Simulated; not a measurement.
# CH6BClO: the cost of one run


152 further runs of the same task are left out: 152 set aside as unsound or not needed.

## 1. Where the work starts

The guess: 10 atoms, charge 0, spin multiplicity 1.

Atoms are counted from 1 here; the program's logs count them from 0.

Bond lengths: B1–O2 1.486 Å, B1–H4 1.176 Å, B1–H5 1.174 Å, B1–Cl7 2.098 Å, O2–C3 1.411 Å, C3–H8 1.091 Å, C3–H9 1.092 Å, C3–H10 1.095 Å, H6–Cl7 1.453 Å. Angles: O2–B1–H4 116.8°, O2–B1–H5 112.7°, O2–B1–Cl7 90.2°, H4–B1–H5 120.1°, H4–B1–Cl7 107.0°, H5–B1–Cl7 104.4°, B1–O2–C3 119.0°, O2–C3–H8 107.8°, O2–C3–H9 110.0°, O2–C3–H10 111.6°, H8–C3–H9 109.1°, H8–C3–H10 109.5°, H9–C3–H10 108.7°, B1–Cl7–H6 60.2°.

Coordinates:

| atom | x (Å) | y (Å) | z (Å) |
| --- | --- | --- | --- |
| B1 | -0.7636 | 0.7395 | -0.6175 |
| O2 | -0.2274 | 0.1189 | 0.6211 |
| C3 | 0.3595 | -1.1622 | 0.5462 |
| H4 | -0.6662 | 0.1142 | -1.6084 |
| H5 | -1.7242 | 1.3849 | -0.4205 |
| H6 | 0.6834 | 1.1760 | 0.4772 |
| Cl7 | 0.8075 | 2.1300 | -0.6115 |
| H8 | 0.8013 | -1.3845 | 1.5188 |
| H9 | -0.4040 | -1.9100 | 0.3209 |
| H10 | 1.1338 | -1.2068 | -0.2262 |

Distances that are to change: B1–Cl7 2.10 Å, O2–H6 1.40 Å, B1–O2 1.49 Å, H6–Cl7 1.45 Å.

## 2. Relaxing the guess with the reacting distances held

The input, hold/in.yaml:

```yaml
crystal:
  periodic: [false, false, false]
  atoms:
    - {symbol: B, position_ang: [-0.763600, 0.739500, -0.617500]}
    - {symbol: O, position_ang: [-0.227400, 0.118900, 0.621100]}
    - {symbol: C, position_ang: [0.359500, -1.162200, 0.546200]}
    - {symbol: H, position_ang: [-0.666200, 0.114200, -1.608400]}
    - {symbol: H, position_ang: [-1.724200, 1.384900, -0.420500]}
    - {symbol: H, position_ang: [0.683400, 1.176000, 0.477200]}
    - {symbol: Cl, position_ang: [0.807500, 2.130000, -0.611500]}
    - {symbol: H, position_ang: [0.801300, -1.384500, 1.518800]}
    - {symbol: H, position_ang: [-0.404000, -1.910000, 0.320900]}
    - {symbol: H, position_ang: [1.133800, -1.206800, -0.226200]}
basis:
  gaussian: {orbitals: def2-SVP}
hamiltonian: {xc: pbe0, dispersion: d4}
relax: {f_tol: 0.04, max_steps: 150, escape_saddle: false, constraints: [{distance: [0, 6]}, {distance: [1, 5]}, {distance: [0, 1]}, {distance: [5, 6]}]}
```

Run with:

```console
dft run in.yaml --threads 4 --pin off --events-out ev --progress --plain --max-ram 9574MiB
```

What time and memory should one allow on 4 threads of Intel Xeon at 2.50GHz, shared host?

About 9.5 s, with a peak of 0.19 GiB.
